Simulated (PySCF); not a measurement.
# C3H8GaN: core binding energies at several levels of theory, part 2 of 3

PySCF 2.14.0. Atoms count from 0. Earlier steps stand in the parts before.

## (6) X-ray photoelectron lines: PBE, X2C

Job settings and geometry (Å):

```
{"job": {"kind": "xps", "xc": "PBE"}, "charge": 0, "multiplicity": 1}
C      2.262296    -0.653202     0.002170
C      1.320436    -0.011586     1.019670
C     -0.026823     0.174771     0.505344
N     -1.087934     0.313600     0.078342
Ga    -3.071323     0.538033    -0.687500
H      3.260175    -0.765557     0.447474
H      1.903318    -1.647033    -0.299080
H      2.355003    -0.032322    -0.899712
H      1.688672     0.977165     1.338762
H      1.239326    -0.625278     1.931793
H     -3.679679     1.346839     0.525389
H     -3.422992    -0.997187    -0.813023
H     -2.709867     1.329627    -2.006010
```

With the program's defaults for keys left out, this is: delta-SCF UKS PBE, pcX-2 on the ionised atom, pcseg-1 elsewhere, spin-free X2C.

Output:

```text
ground state, core basis on atom 0 (C), 154 functions
  cycle   1  E = -2113.10988715  |g| = 4.66e-01
  cycle   2  E = -2112.93981193  |g| = 9.98e-01
  cycle   3  E = -2113.14402828  |g| = 3.34e-01
  cycle   4  E = -2113.16848428  |g| = 7.26e-02
  cycle   5  E = -2113.16978149  |g| = 9.49e-03
  cycle   6  E = -2113.16980277  |g| = 3.07e-03
  cycle   7  E = -2113.16980324  |g| = 5.68e-04
  cycle   8  E = -2113.16980454  |g| = 1.80e-04
  E(ground) = -2113.17389207 Eh
hole in C 1s of atom 0
  cycle   1  E = -2101.91837012  |g| = 1.52e+00
  cycle   2  E = -2095.70338780  |g| = 2.97e+00
  cycle   3  E = -2101.99086921  |g| = 8.51e-01
  cycle   4  E = -2101.95475395  |g| = 1.05e+00
  cycle   5  E = -2102.44675565  |g| = 2.07e-01
  cycle   6  E = -2102.46317352  |g| = 1.14e-01
  cycle   7  E = -2102.46946557  |g| = 1.71e-02
  cycle   8  E = -2102.46959349  |g| = 6.71e-03
  cycle   9  E = -2102.46962595  |g| = 2.40e-03
  cycle  10  E = -2102.46963046  |g| = 5.43e-04
  cycle  11  E = -2102.46963004  |g| = 1.56e-04
  E(ion) = -2102.47375349 Eh   <S^2> = 0.7607   hole on atom = 1.000   binding energy = 291.166 eV
ground state, core basis on atom 1 (C), 154 functions
  cycle   1  E = -2113.17075348  |g| = 7.27e-02
  cycle   2  E = -2113.17056363  |g| = 3.32e-02
  cycle   3  E = -2113.16967484  |g| = 7.19e-02
  cycle   4  E = -2113.17077105  |g| = 1.42e-02
  cycle   5  E = -2113.17081635  |g| = 5.33e-04
  cycle   6  E = -2113.17081672  |g| = 1.30e-04
  E(ground) = -2113.17497921 Eh
hole in C 1s of atom 1
  cycle   1  E = -2101.87708070  |g| = 1.52e+00
  cycle   2  E = -2093.68174870  |g| = 3.73e+00
  cycle   3  E = -2101.89706627  |g| = 9.39e-01
  cycle   4  E = -2101.83260668  |g| = 1.14e+00
  cycle   5  E = -2101.64380185  |g| = 1.01e+00
  cycle   6  E = -2102.42662130  |g| = 8.87e-02
  cycle   7  E = -2102.42933709  |g| = 5.16e-02
  cycle   8  E = -2102.43099016  |g| = 1.30e-02
  cycle   9  E = -2102.43107061  |g| = 2.45e-03
  cycle  10  E = -2102.43107272  |g| = 1.01e-03
  cycle  11  E = -2102.43107322  |g| = 3.10e-04
  E(ion) = -2102.43526652 Eh   <S^2> = 0.7601   hole on atom = 1.000   binding energy = 292.242 eV
ground state, core basis on atom 2 (C), 154 functions
  cycle   1  E = -2113.17473981  |g| = 7.64e-02
  cycle   2  E = -2113.17416994  |g| = 5.74e-02
  cycle   3  E = -2113.17327175  |g| = 8.68e-02
  cycle   4  E = -2113.17479643  |g| = 1.91e-02
  cycle   5  E = -2113.17488565  |g| = 9.82e-04
  cycle   6  E = -2113.17488533  |g| = 2.77e-04
  E(ground) = -2113.17910680 Eh
hole in C 1s of atom 2
  cycle   1  E = -2101.87660460  |g| = 1.52e+00
  cycle   2  E = -2096.82507274  |g| = 2.90e+00
  cycle   3  E = -2101.84245768  |g| = 9.72e-01
  cycle   4  E = -2101.95964659  |g| = 1.04e+00
  cycle   5  E = -2101.62933966  |g| = 1.09e+00
  cycle   6  E = -2102.43060475  |g| = 1.61e-01
  cycle   7  E = -2102.40096869  |g| = 2.21e-01
  cycle   8  E = -2102.44174157  |g| = 3.04e-02
  cycle   9  E = -2102.44225007  |g| = 2.23e-02
  cycle  10  E = -2102.44276024  |g| = 3.53e-03
  cycle  11  E = -2102.44277373  |g| = 1.40e-03
  cycle  12  E = -2102.44277431  |g| = 5.28e-04
  cycle  13  E = -2102.44277494  |g| = 2.09e-04
  E(ion) = -2102.44700489 Eh   <S^2> = 0.8079   hole on atom = 1.000   binding energy = 292.035 eV
ground state, core basis on atom 3 (N), 154 functions
  cycle   1  E = -2113.18228004  |g| = 9.80e-02
  cycle   2  E = -2113.17828140  |g| = 1.43e-01
  cycle   3  E = -2113.18067394  |g| = 9.60e-02
  cycle   4  E = -2113.18264111  |g| = 3.00e-03
  cycle   5  E = -2113.18264399  |g| = 7.22e-04
  cycle   6  E = -2113.18264419  |g| = 1.83e-04
  E(ground) = -2113.18695996 Eh
hole in N 1s of atom 3
  cycle   1  E = -2097.57918375  |g| = 1.88e+00
  cycle   2  E = -2092.82096680  |g| = 2.84e+00
  cycle   3  E = -2097.43773620  |g| = 1.10e+00
  cycle   4  E = -2098.10517241  |g| = 6.88e-01
  cycle   5  E = -2098.25058251  |g| = 2.97e-01
  cycle   6  E = -2098.28544098  |g| = 6.92e-02
  cycle   7  E = -2098.28711518  |g| = 4.76e-02
  cycle   8  E = -2098.28964894  |g| = 1.80e-02
  cycle   9  E = -2098.29002010  |g| = 2.21e-03
  cycle  10  E = -2098.29002647  |g| = 8.35e-04
  cycle  11  E = -2098.29002669  |g| = 6.15e-04
  cycle  12  E = -2098.29002803  |g| = 2.15e-04
  E(ion) = -2098.29444384 Eh   <S^2> = 0.7674   hole on atom = 1.000   binding energy = 405.246 eV
```

Run time: 18 s. Hardware: 1 thread of Arm Neoverse V1, shared host; peak memory 0.53 GiB.

Binding energies by hole, beside the orbital energy of the ground state; the difference holds orbital relaxation and, for a density functional, its self-interaction error:

```
     hole  stands for                       environment  ΔSCF (eV)  −ε (eV)   ⟨S²⟩
C1s on C0          C0                     methyl carbon     291.17    270.3  0.761
C1s on C1          C1            sp3 CH2 α to a nitrile     292.24    271.4  0.760
C1s on C2          C2             nitrilium-type carbon     292.04    271.5  0.808
N1s on N3          N3  donor nitrogen of a Lewis adduct     405.25    382.2  0.767
```

## (7) Core holes by ΔSCF: HF, X2C

Same as in step 6 but for these lines:

```diff
@@ -1,2 +1,2 @@
-{"job": {"kind": "xps", "xc": "PBE"}, "charge": 0, "multiplicity": 1}
+{"job": {"kind": "xps", "xc": "HF"}, "charge": 0, "multiplicity": 1}
 C      2.262296    -0.653202     0.002170
```

Method: delta-SCF UKS HF, pcX-2 on the ionised atom, pcseg-1 elsewhere, spin-free X2C.

Output:

```text
ground state, core basis on atom 0 (C), 154 functions
  cycle   1  E = -2110.76939257  |g| = 5.31e-01
  cycle   2  E = -2110.83553626  |g| = 3.83e-01
  cycle   3  E = -2110.86651466  |g| = 8.98e-02
  cycle   4  E = -2110.86899421  |g| = 2.63e-02
  cycle   5  E = -2110.86920107  |g| = 4.63e-03
  cycle   6  E = -2110.86921178  |g| = 1.58e-03
  cycle   7  E = -2110.86921265  |g| = 4.01e-04
  E(ground) = -2110.86921265 Eh
hole in C 1s of atom 0
  cycle   1  E = -2099.58820608  |g| = 1.49e+00
  cycle   2  E = -2099.95362334  |g| = 7.36e-01
  cycle   3  E = -2100.12956277  |g| = 1.02e-01
  cycle   4  E = -2100.13384891  |g| = 3.31e-02
  cycle   5  E = -2100.13446461  |g| = 1.79e-02
  cycle   6  E = -2100.13493852  |g| = 9.77e-03
  cycle   7  E = -2100.13517952  |g| = 3.38e-03
  cycle   8  E = -2100.13520656  |g| = 1.35e-03
  cycle   9  E = -2100.13521123  |g| = 9.80e-04
  cycle  10  E = -2100.13521461  |g| = 8.92e-04
  cycle  11  E = -2100.13522011  |g| = 7.87e-04
  cycle  12  E = -2100.13523014  |g| = 5.95e-04
  cycle  13  E = -2100.13523596  |g| = 4.58e-04
  E(ion) = -2100.13523596 Eh   <S^2> = 0.7882   hole on atom = 1.000   binding energy = 292.086 eV
ground state, core basis on atom 1 (C), 154 functions
  cycle   1  E = -2110.87148528  |g| = 2.67e-02
  cycle   2  E = -2110.87156013  |g| = 4.98e-03
  cycle   3  E = -2110.87156371  |g| = 3.35e-03
  cycle   4  E = -2110.87156618  |g| = 6.73e-04
  cycle   5  E = -2110.87156629  |g| = 1.47e-04
  E(ground) = -2110.87156629 Eh
hole in C 1s of atom 1
  cycle   1  E = -2099.54614269  |g| = 1.49e+00
  cycle   2  E = -2099.88982040  |g| = 7.66e-01
  cycle   3  E = -2100.08104765  |g| = 1.62e-01
  cycle   4  E = -2100.08979295  |g| = 7.80e-02
  cycle   5  E = -2100.09248003  |g| = 1.71e-02
  cycle   6  E = -2100.09291163  |g| = 9.99e-03
  cycle   7  E = -2100.09315746  |g| = 4.36e-03
  cycle   8  E = -2100.09321423  |g| = 2.62e-03
  cycle   9  E = -2100.09323689  |g| = 2.43e-03
  cycle  10  E = -2100.09327141  |g| = 2.27e-03
  cycle  11  E = -2100.09338722  |g| = 1.68e-03
  cycle  12  E = -2100.09348537  |g| = 7.09e-04
  cycle  13  E = -2100.09348884  |g| = 3.54e-04
  E(ion) = -2100.09348884 Eh   <S^2> = 0.8147   hole on atom = 1.000   binding energy = 293.286 eV
ground state, core basis on atom 2 (C), 154 functions
  cycle   1  E = -2110.87623518  |g| = 3.22e-02
  cycle   2  E = -2110.87636700  |g| = 6.29e-03
  cycle   3  E = -2110.87637490  |g| = 3.59e-03
  cycle   4  E = -2110.87637749  |g| = 8.56e-04
  cycle   5  E = -2110.87637768  |g| = 2.79e-04
  E(ground) = -2110.87637768 Eh
hole in C 1s of atom 2
  cycle   1  E = -2099.53170033  |g| = 1.49e+00
  cycle   2  E = -2099.68052072  |g| = 1.04e+00
  cycle   3  E = -2100.03690937  |g| = 2.82e-01
  cycle   4  E = -2100.06778806  |g| = 8.01e-02
  cycle   5  E = -2100.07168414  |g| = 3.14e-02
  cycle   6  E = -2100.07424051  |g| = 2.94e-02
  cycle   7  E = -2100.07658499  |g| = 2.89e-02
  cycle   8  E = -2100.07969721  |g| = 2.82e-02
  cycle   9  E = -2100.06940129  |g| = 9.20e-02
  cycle  10  E = -2100.08965825  |g| = 1.33e-02
  cycle  11  E = -2100.09092469  |g| = 2.05e-03
  cycle  12  E = -2100.09092685  |g| = 9.38e-04
  cycle  13  E = -2100.09092646  |g| = 9.46e-04
  cycle  14  E = -2100.09093053  |g| = 3.03e-04
  E(ion) = -2100.09093053 Eh   <S^2> = 1.3591   hole on atom = 1.000   binding energy = 293.487 eV
ground state, core basis on atom 3 (N), 154 functions
  cycle   1  E = -2110.88386936  |g| = 3.27e-02
  cycle   2  E = -2110.88395030  |g| = 1.62e-02
  cycle   3  E = -2110.88399537  |g| = 7.09e-03
  cycle   4  E = -2110.88400552  |g| = 3.51e-04
  E(ground) = -2110.88400552 Eh
hole in N 1s of atom 3
  cycle   1  E = -2095.24808571  |g| = 1.83e+00
  cycle   2  E = -2095.53895463  |g| = 1.19e+00
  cycle   3  E = -2095.93387904  |g| = 2.04e-01
  cycle   4  E = -2095.94951158  |g| = 5.21e-02
  cycle   5  E = -2095.95128662  |g| = 2.44e-02
  cycle   6  E = -2095.95286439  |g| = 1.77e-02
  cycle   7  E = -2095.95438216  |g| = 1.15e-02
  cycle   8  E = -2095.95500613  |g| = 4.87e-03
  cycle   9  E = -2095.95506710  |g| = 9.92e-04
  cycle  10  E = -2095.95506897  |g| = 4.13e-04
  E(ion) = -2095.95506897 Eh   <S^2> = 0.8986   hole on atom = 1.000   binding energy = 406.237 eV
```

Run time: 26 s. Hardware: 1 thread of Arm Neoverse V1, shared host; peak memory 0.53 GiB.

Binding energies by hole, beside the orbital energy of the ground state; the difference holds orbital relaxation and, for a density functional, its self-interaction error:

| hole | stands for | environment | ΔSCF (eV) | −ε (eV) | ⟨S²⟩ |
| --- | --- | --- | --- | --- | --- |
| C1s on C0 | C0 | methyl carbon | 292.09 | 307.0 | 0.788 |
| C1s on C1 | C1 | sp3 CH2 α to a nitrile | 293.29 | 308.2 | 0.815 |
| C1s on C2 | C2 | nitrilium-type carbon | 293.49 (doubtful) | 308.7 | 1.359 |
| N1s on N3 | N3 | donor nitrogen of a Lewis adduct | 406.24 (doubtful) | 425.5 | 0.899 |

Doubtful: the ion did not converge, its hole moved, or its ⟨S²⟩ is well above 0.75.

## (8) Core holes by ΔSCF: SCAN, X2C

Same as in step 7 but for these lines:

```diff
@@ -1,2 +1,2 @@
-{"job": {"kind": "xps", "xc": "HF"}, "charge": 0, "multiplicity": 1}
+{"job": {"kind": "xps", "basis": "pcX-1"}, "charge": 0, "multiplicity": 1}
 C      2.262296    -0.653202     0.002170
```

With the program's defaults for keys left out, this is: delta-SCF UKS SCAN, pcX-1 on the ionised atom, pcseg-1 elsewhere, spin-free X2C.

Output:

```text
ground state, core basis on atom 0 (C), 133 functions
  cycle   1  E = -2113.45111331  |g| = 4.30e-01
  cycle   2  E = -2113.32764372  |g| = 8.63e-01
  cycle   3  E = -2113.48623034  |g| = 2.51e-01
  cycle   4  E = -2113.50070731  |g| = 5.16e-02
  cycle   5  E = -2113.50137586  |g| = 8.30e-03
  cycle   6  E = -2113.50139209  |g| = 2.80e-03
  cycle   7  E = -2113.50139477  |g| = 7.77e-04
  cycle   8  E = -2113.50139654  |g| = 2.36e-04
  E(ground) = -2113.76540726 Eh
hole in C 1s of atom 0
  cycle   1  E = -2102.21503297  |g| = 1.50e+00
  cycle   2  E = -2096.46628193  |g| = 2.77e+00
  cycle   3  E = -2102.33433356  |g| = 7.98e-01
  cycle   4  E = -2102.41387559  |g| = 8.68e-01
  cycle   5  E = -2102.75206770  |g| = 1.88e-01
  cycle   6  E = -2102.76551004  |g| = 9.02e-02
  cycle   7  E = -2102.76926697  |g| = 1.02e-02
  cycle   8  E = -2102.76932199  |g| = 3.95e-03
  cycle   9  E = -2102.76933044  |g| = 1.53e-03
  cycle  10  E = -2102.76933375  |g| = 5.61e-04
  cycle  11  E = -2102.76933402  |g| = 2.46e-04
  E(ion) = -2103.03268399 Eh   <S^2> = 0.7677   hole on atom = 1.000   binding energy = 292.052 eV
ground state, core basis on atom 1 (C), 133 functions
  cycle   1  E = -2113.50145696  |g| = 4.60e-02
  cycle   2  E = -2113.50118502  |g| = 5.50e-02
  cycle   3  E = -2113.50192953  |g| = 4.16e-03
  cycle   4  E = -2113.50191863  |g| = 7.84e-03
  cycle   5  E = -2113.50193231  |g| = 7.02e-04
  cycle   6  E = -2113.50193197  |g| = 1.81e-04
  E(ground) = -2113.76595133 Eh
hole in C 1s of atom 1
  cycle   1  E = -2102.17139183  |g| = 1.50e+00
  cycle   2  E = -2095.80753800  |g| = 3.11e+00
  cycle   3  E = -2102.17218882  |g| = 9.32e-01
  cycle   4  E = -2102.40313071  |g| = 8.33e-01
  cycle   5  E = -2102.62836110  |g| = 3.37e-01
  cycle   6  E = -2102.71791725  |g| = 1.24e-01
  cycle   7  E = -2102.72758320  |g| = 2.52e-02
  cycle   8  E = -2102.72793331  |g| = 6.40e-03
  cycle   9  E = -2102.72795732  |g| = 2.73e-03
  cycle  10  E = -2102.72796653  |g| = 1.39e-03
  cycle  11  E = -2102.72797141  |g| = 9.33e-04
  cycle  12  E = -2102.72797269  |g| = 4.88e-04
  E(ion) = -2102.99147730 Eh   <S^2> = 0.7693   hole on atom = 1.000   binding energy = 293.188 eV
ground state, core basis on atom 2 (C), 133 functions
  cycle   1  E = -2113.50003818  |g| = 4.94e-02
  cycle   2  E = -2113.49887210  |g| = 8.74e-02
  cycle   3  E = -2113.50034703  |g| = 3.07e-02
  cycle   4  E = -2113.50056208  |g| = 4.64e-03
  cycle   5  E = -2113.50056734  |g| = 8.55e-04
  cycle   6  E = -2113.50056814  |g| = 2.49e-04
  E(ground) = -2113.76663234 Eh
hole in C 1s of atom 2
  cycle   1  E = -2102.16380892  |g| = 1.50e+00
  cycle   2  E = -2097.64300396  |g| = 2.64e+00
  cycle   3  E = -2102.17833554  |g| = 9.22e-01
  cycle   4  E = -2102.37865880  |g| = 8.72e-01
  cycle   5  E = -2102.57681874  |g| = 4.69e-01
  cycle   6  E = -2102.71965008  |g| = 1.09e-01
  cycle   7  E = -2102.71644296  |g| = 1.23e-01
  cycle   8  E = -2102.73105018  |g| = 2.07e-02
  cycle   9  E = -2102.73139579  |g| = 5.52e-03
  cycle  10  E = -2102.73142356  |g| = 5.52e-03
  cycle  11  E = -2102.73147093  |g| = 1.67e-03
  cycle  12  E = -2102.73147563  |g| = 6.33e-04
  cycle  13  E = -2102.73147308  |g| = 3.89e-04
  E(ion) = -2102.99589964 Eh   <S^2> = 0.8562   hole on atom = 1.000   binding energy = 293.087 eV
ground state, core basis on atom 3 (N), 133 functions
  cycle   1  E = -2113.50431914  |g| = 7.69e-02
  cycle   2  E = -2113.49542998  |g| = 2.15e-01
  cycle   3  E = -2113.50543802  |g| = 1.11e-02
  cycle   4  E = -2113.50546762  |g| = 4.93e-03
  cycle   5  E = -2113.50547137  |g| = 6.10e-04
  cycle   6  E = -2113.50547331  |g| = 1.83e-04
  E(ground) = -2113.76796491 Eh
hole in N 1s of atom 3
  cycle   1  E = -2097.86346865  |g| = 1.85e+00
  cycle   2  E = -2093.50676999  |g| = 2.60e+00
  cycle   3  E = -2097.75933749  |g| = 1.09e+00
  cycle   4  E = -2098.44315080  |g| = 5.51e-01
  cycle   5  E = -2098.54102131  |g| = 2.78e-01
  cycle   6  E = -2098.49238273  |g| = 2.94e-01
  cycle   7  E = -2098.57258397  |g| = 3.41e-02
  cycle   8  E = -2098.57390145  |g| = 1.08e-02
  cycle   9  E = -2098.57408002  |g| = 6.42e-03
  cycle  10  E = -2098.57417484  |g| = 4.45e-03
  cycle  11  E = -2098.57422522  |g| = 2.29e-03
  cycle  12  E = -2098.57423336  |g| = 1.04e-03
  cycle  13  E = -2098.57423566  |g| = 5.09e-04
  cycle  14  E = -2098.57423694  |g| = 1.46e-04
  E(ion) = -2098.83680362 Eh   <S^2> = 0.8116   hole on atom = 1.000   binding energy = 406.298 eV
```

Wall time 24 s (1 thread of Arm Neoverse V1, shared host); peak memory 0.53 GiB.

The holes in one table. −ε is the ground-state orbital energy:

```
     hole  stands for                       environment          ΔSCF (eV)  −ε (eV)   ⟨S²⟩
C1s on C0          C0                     methyl carbon             292.05    274.7  0.768
C1s on C1          C1            sp3 CH2 α to a nitrile             293.19    276.0  0.769
C1s on C2          C2             nitrilium-type carbon  293.09 (doubtful)    276.1  0.856
N1s on N3          N3  donor nitrogen of a Lewis adduct             406.30    387.4  0.812
```

Doubtful: the ion did not converge, its hole moved, or its ⟨S²⟩ is well above 0.75.

## (9) Core-electron binding energies: SCAN, X2C

Same as in step 8 but for these lines:

```diff
@@ -1,2 +1,2 @@
-{"job": {"kind": "xps", "basis": "pcX-1"}, "charge": 0, "multiplicity": 1}
+{"job": {"kind": "xps", "basis": "def2-TZVP"}, "charge": 0, "multiplicity": 1}
 C      2.262296    -0.653202     0.002170
```

Method: delta-SCF UKS SCAN, def2-TZVP on the ionised atom, pcseg-1 elsewhere, spin-free X2C.

Output:

```text
ground state, core basis on atom 0 (C), 140 functions
  cycle   1  E = -2113.46749596  |g| = 4.38e-01
  cycle   2  E = -2113.34336720  |g| = 8.69e-01
  cycle   3  E = -2113.50364558  |g| = 2.59e-01
  cycle   4  E = -2113.51909266  |g| = 5.21e-02
  cycle   5  E = -2113.51977952  |g| = 8.42e-03
  cycle   6  E = -2113.51979926  |g| = 2.82e-03
  cycle   7  E = -2113.51980068  |g| = 8.46e-04
  cycle   8  E = -2113.51980346  |g| = 2.52e-04
  E(ground) = -2113.78430976 Eh
hole in C 1s of atom 0
  cycle   1  E = -2102.23178616  |g| = 1.46e+00
  cycle   2  E = -2096.46183032  |g| = 2.60e+00
  cycle   3  E = -2102.27705203  |g| = 8.52e-01
  cycle   4  E = -2102.44494537  |g| = 8.34e-01
  cycle   5  E = -2102.75682211  |g| = 1.84e-01
  cycle   6  E = -2102.76906460  |g| = 9.52e-02
  cycle   7  E = -2102.77333244  |g| = 1.27e-02
  cycle   8  E = -2102.77341209  |g| = 4.69e-03
  cycle   9  E = -2102.77342168  |g| = 2.00e-03
  cycle  10  E = -2102.77342354  |g| = 9.64e-04
  cycle  11  E = -2102.77342283  |g| = 3.85e-04
  E(ion) = -2103.03687833 Eh   <S^2> = 0.7666   hole on atom = 1.000   binding energy = 292.453 eV
ground state, core basis on atom 1 (C), 140 functions
  cycle   1  E = -2113.52122279  |g| = 2.16e-02
  cycle   2  E = -2113.52113256  |g| = 2.86e-02
  cycle   3  E = -2113.52130379  |g| = 1.14e-02
  cycle   4  E = -2113.52132882  |g| = 4.04e-03
  cycle   5  E = -2113.52133209  |g| = 3.29e-04
  E(ground) = -2113.78592505 Eh
hole in C 1s of atom 1
  cycle   1  E = -2102.19052579  |g| = 1.47e+00
  cycle   2  E = -2095.78838923  |g| = 2.98e+00
  cycle   3  E = -2102.14431732  |g| = 9.56e-01
  cycle   4  E = -2102.43737487  |g| = 7.95e-01
  cycle   5  E = -2102.66522694  |g| = 2.80e-01
  cycle   6  E = -2102.72378693  |g| = 1.28e-01
  cycle   7  E = -2102.73418010  |g| = 2.08e-02
  cycle   8  E = -2102.73445110  |g| = 6.43e-03
  cycle   9  E = -2102.73447604  |g| = 2.87e-03
  cycle  10  E = -2102.73448742  |g| = 1.61e-03
  cycle  11  E = -2102.73449205  |g| = 1.02e-03
  cycle  12  E = -2102.73449549  |g| = 5.07e-04
  cycle  13  E = -2102.73449547  |g| = 2.52e-04
  E(ion) = -2102.99810142 Eh   <S^2> = 0.7693   hole on atom = 1.000   binding energy = 293.552 eV
ground state, core basis on atom 2 (C), 140 functions
  cycle   1  E = -2113.52363204  |g| = 2.29e-02
  cycle   2  E = -2113.52333216  |g| = 4.33e-02
  cycle   3  E = -2113.52370810  |g| = 1.39e-02
  cycle   4  E = -2113.52375070  |g| = 3.01e-03
  cycle   5  E = -2113.52375376  |g| = 2.52e-04
  E(ground) = -2113.79058423 Eh
hole in C 1s of atom 2
  cycle   1  E = -2102.18819741  |g| = 1.47e+00
  cycle   2  E = -2097.68088374  |g| = 2.49e+00
  cycle   3  E = -2102.15406765  |g| = 9.41e-01
  cycle   4  E = -2102.40481848  |g| = 8.37e-01
  cycle   5  E = -2102.69866177  |g| = 2.92e-01
  cycle   6  E = -2102.73901476  |g| = 6.54e-02
  cycle   7  E = -2102.74093247  |g| = 2.29e-02
  cycle   8  E = -2102.74129738  |g| = 7.43e-03
  cycle   9  E = -2102.74136213  |g| = 4.39e-03
  cycle  10  E = -2102.74139380  |g| = 3.99e-03
  cycle  11  E = -2102.74141664  |g| = 1.60e-03
  cycle  12  E = -2102.74142149  |g| = 3.83e-04
  E(ion) = -2103.00610042 Eh   <S^2> = 0.8462   hole on atom = 1.000   binding energy = 293.461 eV
ground state, core basis on atom 3 (N), 140 functions
  cycle   1  E = -2113.53371690  |g| = 2.92e-02
  cycle   2  E = -2113.53278748  |g| = 7.15e-02
  cycle   3  E = -2113.53386631  |g| = 1.10e-02
  cycle   4  E = -2113.53389293  |g| = 2.56e-03
  cycle   5  E = -2113.53389507  |g| = 4.63e-04
  E(ground) = -2113.79700572 Eh
hole in N 1s of atom 3
  cycle   1  E = -2097.89131803  |g| = 1.80e+00
  cycle   2  E = -2093.57930575  |g| = 2.43e+00
  cycle   3  E = -2097.67398777  |g| = 1.15e+00
  cycle   4  E = -2098.44887574  |g| = 5.31e-01
  cycle   5  E = -2098.53826422  |g| = 3.11e-01
  cycle   6  E = -2098.41551316  |g| = 4.45e-01
  cycle   7  E = -2098.58208500  |g| = 4.96e-02
  cycle   8  E = -2098.58474787  |g| = 1.56e-02
  cycle   9  E = -2098.58509361  |g| = 7.21e-03
  cycle  10  E = -2098.58521392  |g| = 5.29e-03
  cycle  11  E = -2098.58529311  |g| = 2.77e-03
  cycle  12  E = -2098.58530747  |g| = 1.31e-03
  cycle  13  E = -2098.58530942  |g| = 6.26e-04
  cycle  14  E = -2098.58530881  |g| = 2.17e-04
  E(ion) = -2098.84828394 Eh   <S^2> = 0.8115   hole on atom = 1.000   binding energy = 406.775 eV
```

Run time: 27 s. Hardware: 1 thread of Arm Neoverse V1, shared host; peak memory 0.53 GiB.

The holes in one table. −ε is the ground-state orbital energy:

```
     hole  stands for                       environment  ΔSCF (eV)  −ε (eV)   ⟨S²⟩
C1s on C0          C0                     methyl carbon     292.45    274.8  0.767
C1s on C1          C1            sp3 CH2 α to a nitrile     293.55    276.0  0.769
C1s on C2          C2             nitrilium-type carbon     293.46    276.0  0.846
N1s on N3          N3  donor nitrogen of a Lewis adduct     406.78    387.5  0.812
```

[end of part 2 of 3]
